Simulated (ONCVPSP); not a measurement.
# An ONCV potential for cobalt, from input to tests

Aim: build the potential from the settings below, then test how well it stands in for the atom: other configurations, scattering, ghost states and the plane-wave cutoff that it needs.

Method: ONCVPSP 4.0.1.1 (patched build), LDA (Perdew-Wang 92), scalar-relativistic.

**1. The design**

Typed settings, in words:

| Item | Value |
| --- | --- |
| element | cobalt (Co, Z = 27) |
| type | optimised norm-conserving Vanderbilt (ONCV) |
| frozen core | [Ar] |
| valence charge | 9 |
| reference configuration | 3d7 4s2 |
| partial waves | 4s: rc 2.55 bohr, ncon 4, nbas 8, qcut 3.2 1/bohr, 3 projectors, debl 1.7 Ha; p scattering state at 0.05 Ha: rc 2.75 bohr, ncon 4, nbas 7, qcut 3.3 1/bohr, 1 projector; 3d: rc 1.15 bohr, ncon 5, nbas 9, qcut 11.9 1/bohr, 1 projector |
| local potential | polynomial inside 0.80 bohr (lpopt 5, dvloc0 0 Ha) |
| core correction | Teter function, fcfact 4, rcfact 1.75 |

**2. Generation**

File Co.dat:

```
# ATOM AND REFERENCE CONFIGURATION
# atsym  z   nc   nv     iexc    psfile
  Co 27.00    5    2  -001012      upf
#
#   n    l    f
    1    0    2.00
    2    0    2.00
    2    1    6.00
    3    0    2.00
    3    1    6.00
    3    2    7.00
    4    0    2.00
#
# PSEUDOPOTENTIAL AND OPTIMIZATION
# lmax
    2
#
#   l,   rc,      ep,       ncon, nbas, qcut
    0    2.55    0.00    4    8    3.20
    1    2.75    0.05    4    7    3.30
    2    1.15    0.00    5    9   11.90
#
# LOCAL POTENTIAL
# lloc, lpopt,  rc(5),   dvloc0
    4    5    0.80    0.00
#
# VANDERBILT-KLEINMAN-BYLANDER PROJECTORs
# l, nproj, debl
    0    3    1.70
    1    1    1.40
    2    1    1.40
#
# MODEL CORE CHARGE
# icmod, fcfact, rcfact
    3    4.00    1.75
#
# LOG DERIVATIVE ANALYSIS
# epsh1, epsh2, depsh
   -2.00    5.00    0.02
#
# OUTPUT GRID
# rlmax, drl
    6.00    0.01
#
# TEST CONFIGURATIONS
# ncnf
    4
# nvcnf
#   n    l    f
    2
    3    2    7.00
    4    0    1.00
#
    2
    3    2    7.00
    4    0    0.00
#
    2
    3    2    6.00
    4    0    0.00
#
    2
    3    2    7.50
    4    0    1.50
#
```

Started as:

```console
$ oncvpsp.x < Co.dat > Co.out
```

The output, Co.out (without the consistency checks and plot data):

```text
ONCVPSP  (Optimized Norm-Conservinng Vanderbilt PSeudopotential)
scalar-relativistic version 4.0.1.1, modified

#   n    l    f        energy (Ha)
    1    0    2.00    -2.7843962E+02
    2    0    2.00    -3.2967196E+01
    2    1    6.00    -2.8276502E+01
    3    0    2.00    -3.7437557E+00
    3    1    6.00    -2.4076513E+00
    3    2    7.00    -3.1094340E-01
    4    0    2.00    -2.0850416E-01

Reference configufation results
  iterations    30
  all-electron total energy (Ha)   -1.39077762D+03

Begin loop to  construct optimized pseudo wave functions
and semi-local pseudopoentials for all angular momenta

   Wellstate for l =  0  n =  6
     eigenvalue =   1.4915
     asymptotic potential =   1.9915
     half-point radius =  4.8611

   Wellstate for l =  0  n =  7
     eigenvalue =   3.1915
     asymptotic potential =   3.6915
     half-point radius =  4.5149

Calculating optimized projector #   1

 for l=   0

    Fraction of norm inside rc  0.451608
    Optimizing pswf for qcut=   3.20 a_B^-1,  ecut=   5.12 Ha
    Residual kinetic energy error=  1.63D-04 Ha

    Energy error per electron        Cutoff
         Ha          eV             Ha
         0.01000     0.27211        2.41
         0.00100     0.02721        3.99
         0.00010     0.00272        6.11
         0.00001     0.00027       24.15

Calculating optimized projector #   2

 for l=   0

    Fraction of norm inside rc  0.152877
    Optimizing pswf for qcut=   3.20 a_B^-1,  ecut=   5.12 Ha
    Residual kinetic energy error=  1.64D-03 Ha

    Energy error per electron        Cutoff
         Ha          eV             Ha
         0.01000     0.27211        4.26
         0.00100     0.02721        5.65
         0.00010     0.00272       17.43
         0.00001     0.00027       32.08

Calculating optimized projector #   3

 for l=   0

    Fraction of norm inside rc  0.172100
    Optimizing pswf for qcut=   3.20 a_B^-1,  ecut=   5.12 Ha
    Residual kinetic energy error=  9.36D-02 Ha

    Energy error per electron        Cutoff
         Ha          eV             Ha
         0.01000     0.27211        7.11
         0.00100     0.02721       12.42
         0.00010     0.00272       33.92
         0.00001     0.00027       41.72

WARNING wellstate: moderately localized bound state found for n= 4 l=  1
WARNING scattering state with energy  0.05000000
WARNING will be used for the first projector

   Wellstate for l =  1  n =  5
     eigenvalue =   0.0500
     asymptotic potential =   0.5500
     half-point radius = 27.1202

Calculating optimized projector #   1

 for l=   1

    Fraction of norm inside rc  0.056972
    Optimizing pswf for qcut=   3.30 a_B^-1,  ecut=   5.44 Ha
    Residual kinetic energy error=  1.13D-05 Ha

    Energy error per electron        Cutoff
         Ha          eV             Ha
         0.01000     0.27211        0.55
         0.00100     0.02721        1.11
         0.00010     0.00272        3.53
         0.00001     0.00027        5.74

Calculating optimized projector #   1

 for l=   2

    Fraction of norm inside rc  0.655205
    Optimizing pswf for qcut=  11.91 a_B^-1,  ecut=  70.87 Ha
    Residual kinetic energy error=  5.72D-04 Ha

    Energy error per electron        Cutoff
         Ha          eV             Ha
         0.01000     0.27211       57.37
         0.00100     0.02721       68.23
         0.00010     0.00272      187.40
         0.00001     0.00027      229.50

Construct Vanderbilt / Kleinmman-Bylander projectors

B matrix Hermiticity error, ll=   0
   1   2   -6.3506E-05
   1   3    8.8095E-05
   2   3    7.9161E-05

  Orthonormal projector coefficients  1.3787E+01  2.2360E+00  3.5028E-01

Model core correction analysis
  based on d2Exc/dn_idn_j

d2excae - all-electron derivatives

   -2.542895D-02   -7.106564D-03
   -7.105186D-03   -2.904129D-02

d2excps - pseudofunction derivatives with no core correction

   -4.856553D-02   -8.493487D-03
   -8.492203D-03   -2.974994D-02

rms 2nd derivative error    1.161520E-02

rmatch, rhocmatch    1.1505    3.1329

Teter function model core charge with specified parameters

d2excps - pseudofunction derivatives with core correction

   -3.336399D-02   -5.740181D-03
   -5.739182D-03   -2.610557D-02

rms 2nd derivative error    4.339250E-03

Pseudoatom total energy  -29.187602

Diagnostic tests using Vanderbilt-Kleinman-Bylander pseudopotentials
  1 or more projectors used as specified by nproj input data

   l    rcore       rmatch      e in        delta e   norm test  slope test

   0   2.5645436   2.6424087  -0.2085042  -0.0000005   1.0000230   1.0000307
   0   2.5645436   2.6424087   1.4914958   0.0000098   1.0001298   1.0001298
   0   2.5645436   2.6424087   3.1914959   0.0000354   1.0001884   1.0001884

   1   2.7554076   2.8390678   0.0500000   0.0000004   1.0000003   1.0000003

   2   1.1504842   1.1854154  -0.3109434  -0.0000017   1.0000006   1.0000100

 Testing for bound ghosts
   n   l    E NL Schr. Eq   E Basis Diag.   E Cutoff

       0                       -2.424228     52.82  WARNING - GHOST(-)
   1   0       -0.208505       -0.206873     52.82

       1                       -1.762254     20.18  WARNING - GHOST(-)
   2   1       -0.050974       -0.041184     20.18

   3   2       -0.310945       -0.299640    260.11

 Testing for highly-localized positive-energy ghosts
       l    <radius>/rc     E Basis Diag.   E Cutoff

Test configuration 0

   n   l     f        eae           eps        diff
   1   0  2.0000 -278.43961764
   2   0  2.0000  -32.96719592
   2   1  6.0000  -28.27650171
   3   0  2.0000   -3.74375572
   3   1  6.0000   -2.40765133
   3   2  7.0000   -0.31094340   -0.31094507   -1.67D-06
   4   0  2.0000   -0.20850416   -0.20850465   -4.89D-07

    Total energies and differences
      AE_ref= -1.39077762D+03  AE_tst= -1.39077762D+03  dif=  0.00D+00
      PS_ref= -2.91876020D+01  PS_tst= -2.91876020D+01  dif=  1.42D-14
      PSP excitation error= -1.42D-14

Test configuration 1

   n   l     f        eae           eps        diff
   1   0  2.0000 -278.76873356
   2   0  2.0000  -33.28926021
   2   1  6.0000  -28.59917884
   3   0  2.0000   -4.07085381
   3   1  6.0000   -2.73511712
   3   2  7.0000   -0.63530746   -0.63576218   -4.55D-04
   4   0  1.0000   -0.48042691   -0.48344881   -3.02D-03

    Total energies and differences
      AE_ref= -1.39077762D+03  AE_tst= -1.39043626D+03  dif=  3.41D-01
      PS_ref= -2.91876020D+01  PS_tst= -2.88450555D+01  dif=  3.43D-01
      PSP excitation error= -1.19D-03

Test configuration 2

   n   l     f        eae           eps        diff
   1   0  2.0000 -279.15070235
   2   0  2.0000  -33.66025973
   2   1  6.0000  -28.97112778
   3   0  2.0000   -4.44798890
   3   1  6.0000   -3.11245936
   3   2  7.0000   -1.00676468   -1.01221126   -5.45D-03

    Total energies and differences
      AE_ref= -1.39077762D+03  AE_tst= -1.38980865D+03  dif=  9.69D-01
      PS_ref= -2.91876020D+01  PS_tst= -2.82101314D+01  dif=  9.77D-01
      PSP excitation error= -8.50D-03

Test configuration 3

   n   l     f        eae           eps        diff
   1   0  2.0000 -279.88273275
   2   0  2.0000  -34.41401654
   2   1  6.0000  -29.72276643
   3   0  2.0000   -5.15475253
   3   1  6.0000   -3.81085402
   3   2  6.0000   -1.67140736   -1.69981292   -2.84D-02

    Total energies and differences
      AE_ref= -1.39077762D+03  AE_tst= -1.38847857D+03  dif=  2.30D+00
      PS_ref= -2.91876020D+01  PS_tst= -2.68643876D+01  dif=  2.32D+00
      PSP excitation error= -2.42D-02

Test configuration 4

   n   l     f        eae           eps        diff
   1   0  2.0000 -278.34475435
   2   0  2.0000  -32.86055961
   2   1  6.0000  -28.17104747
   3   0  2.0000   -3.64890839
   3   1  6.0000   -2.31541044
   3   2  7.5000   -0.23170755   -0.22876398    2.94D-03
   4   0  1.5000   -0.18772930   -0.18875785   -1.03D-03

    Total energies and differences
      AE_ref= -1.39077762D+03  AE_tst= -1.39081380D+03  dif= -3.62D-02
      PS_ref= -2.91876020D+01  PS_tst= -2.92226619D+01  dif= -3.51D-02
      PSP excitation error= -1.12D-03
```

Wall time 3.1 s (1 thread of Neoverse-V2, shared host).

All-electron and pseudo partial waves u(r) = r·R(r), from the program's wave files:

```tsv
r (bohr)	3d AE	3d PS	4s AE	4s PS
0.138	0.1620	0.0470	0.1485	0.0171
0.275	0.5175	0.2986	0.0550	0.0362
0.413	0.7916	0.6915	-0.1757	0.0598
0.550	0.9234	0.9783	-0.2757	0.0897
0.688	0.9499	1.0390	-0.2432	0.1279
0.825	0.9155	0.9502	-0.1352	0.1739
0.963	0.8517	0.8544	0.0024	0.2272
1.100	0.7775	0.7775	0.1400	0.2847
1.238	0.7015	0.7015	0.2653	0.3448
1.375	0.6294	0.6294	0.3708	0.4042
1.513	0.5621	0.5622	0.4568	0.4617
1.650	0.5015	0.5015	0.5229	0.5143
1.788	0.4467	0.4467	0.5721	0.5604
1.925	0.3980	0.3980	0.6059	0.5969
2.062	0.3546	0.3546	0.6271	0.6222
2.200	0.3158	0.3158	0.6378	0.6361
2.338	0.2813	0.2813	0.6397	0.6393
2.475	0.2509	0.2509	0.6345	0.6344
2.613	0.2237	0.2237	0.6236	0.6236
2.750	0.1997	0.1997	0.6083	0.6083
2.888	0.1781	0.1781	0.5896	0.5896
3.025	0.1591	0.1591	0.5685	0.5685
3.162	0.1421	0.1421	0.5456	0.5456
3.300	0.1269	0.1269	0.5213	0.5213
3.438	0.1133	0.1133	0.4963	0.4962
3.575	0.1013	0.1013	0.4711	0.4711
```

Densities times 4π (e/bohr³); a dash where the program caps the true core:

```tsv
r (bohr)	pseudo valence	true core	model core
0.138	0.841	–	12.35
0.413	19.66	59.06	10.97
0.688	16.04	25.14	8.627
0.963	5.622	7.93	5.977
1.238	2.403	2.001	3.611
1.513	1.153	0.478	1.872
1.788	0.6334	0.1137	0.812
2.062	0.3892	0.02753	0.2834
2.338	0.2509	0.006708	0.07232
2.613	0.1652	0.00167	0.01116
2.888	0.11	0.0004226	0.0004251
3.162	0.07368	0.0001088	0.0001399
3.438	0.04927	2.811e-05	0.0002427
```

**3. The configuration tests of the same run**

Excitation and ionisation energies from 3d7 4s2, with the error of the potential.

```csv
valence configuration,charge,ΔE all-electron (eV),error AE − PS (meV)
3d7 4s1,+1,9.289,-32
3d7 4s0,+2,26.367,-231
3d6 4s0,+3,62.559,-659
3d7.5 4s1.5,0,-0.985,-30
```

**4. Scattering by logarithmic derivatives**

Taken from the files of the generation run. The phase is arctan(r·R′/R) of the radial function R, unwrapped, with energies in Ha. A pole is an energy at which the radial function vanishes at the test radius. The pseudo phase is shifted by a multiple of π to meet the all-electron one at the reference energy. Levels narrower than the energy grid can be missing from the poles. The last column is the largest difference on the grid between −0.5 and +0.5 Ha.

| channel | radius (bohr) | reference (Ha) | poles AE | poles PS | window around the reference with phases within 0.05 rad (Ha) | largest difference near zero (rad) |
| --- | --- | --- | --- | --- | --- | --- |
| s | 2.60 | -0.21 | 0.64, 4.67 | 0.64, 4.67 | the whole range | 0.000 |
| p | 2.79 | 0.05 | 0.88, 4.28 | -1.76, 0.86, 3.68 | -1.7 to 1.5 | 0.003 |
| d | 1.16 | -0.31 | 1.19 | 1.23 | below 3.3 | 0.002 |

Phases (rad) along the scan:

```tsv
E (Ha)	p AE	p PS	d AE	d PS
-1.98	1.339	4.474	0.572	0.581
-1.62	1.302	1.306	0.293	0.302
-1.26	1.246	1.246	-0.109	-0.102
-0.90	1.145	1.144	-0.557	-0.554
-0.54	0.897	0.895	-0.915	-0.914
-0.18	-0.050	-0.052	-1.155	-1.155
0.18	-1.143	-1.143	-1.315	-1.314
0.54	-1.442	-1.444	-1.428	-1.425
0.90	-1.577	-1.584	-1.514	-1.509
1.26	-1.683	-1.704	-1.583	-1.576
1.62	-1.829	-1.912	-1.643	-1.633
1.98	-2.241	-2.956	-1.698	-1.683
2.34	-3.831	-4.305	-1.752	-1.732
2.70	-4.397	-4.535	-1.808	-1.780
3.06	-4.546	-4.626	-1.869	-1.830
3.42	-4.618	-4.681	-1.939	-1.884
3.78	-4.664	-4.724	-2.024	-1.946
4.14	-4.700	-4.768	-2.133	-2.019
4.50	-4.731	-4.824	-2.278	-2.109
4.86	-4.765	-4.920	-2.479	-2.224
```

**5. Convergence and ghost test**

From the same output: the cutoffs (Ha) at which the residual kinetic energy of the hardest occupied pseudo-wave falls to 1 and 0.1 mHa per electron are 68 Ha and 187 Ha.

The program's own ghost test: GHOST(-) flagged for s at -66.0 eV, p at -48.0 eV; no localised positive-energy state flagged.

Cutoff (Ha) at which the first wave of each channel reaches a given error (Ha per electron):

```tsv
error	s	p	d
1.0e-02	2.4	0.5	57.4
3.2e-03	3.3	0.8	62.7
1.0e-03	4.0	1.1	68.2
3.2e-04	4.8	1.8	91.1
1.0e-04	6.1	3.5	187.4
3.2e-05	15.7	4.7	214.4
1.0e-05	24.1	5.7	229.5
```

**6. Outcome**

```
                                                quantity                           value
  cutoffs for 1 and 0.1 mHa per electron, occupied waves                68 Ha and 187 Ha
                                            bound ghosts  s at -65.97 eV, p at -47.95 eV
                                          GHOST(+) flags              none at low energy
                            largest test error (AE − PS)           -659 meV, for 3d6 4s0
largest phase difference near zero energy, channels read                       0.003 rad
 rms error of d²Exc/dn², without and with the model core              11.62 and 4.34 mHa
```

**Reading.** It has a bound ghost (s, p), a state that the atom doesn't have, and that rules the file out. By total energies transferability is poor: the largest error is 659 meV on 62.6 eV, for 3d6 4s0. That test lies far up in energy; among those under 40 eV, nearer to bonding, the largest error is 231 meV. It counts as very hard, with 68 Ha needed at the looser tolerance. The tighter tolerance needs 187 Ha, and converged work needs a cutoff nearer that. At the looser tolerance the 3d wave is the slowest; 4s needs 4 Ha. Near zero energy the phases of the channels with partial waves agree within 0.003 rad. The pseudo curves have a pole with no partner nearby in the atom's: p at -1.76 Ha. All of this concerns the isolated atom, not yet a solid.
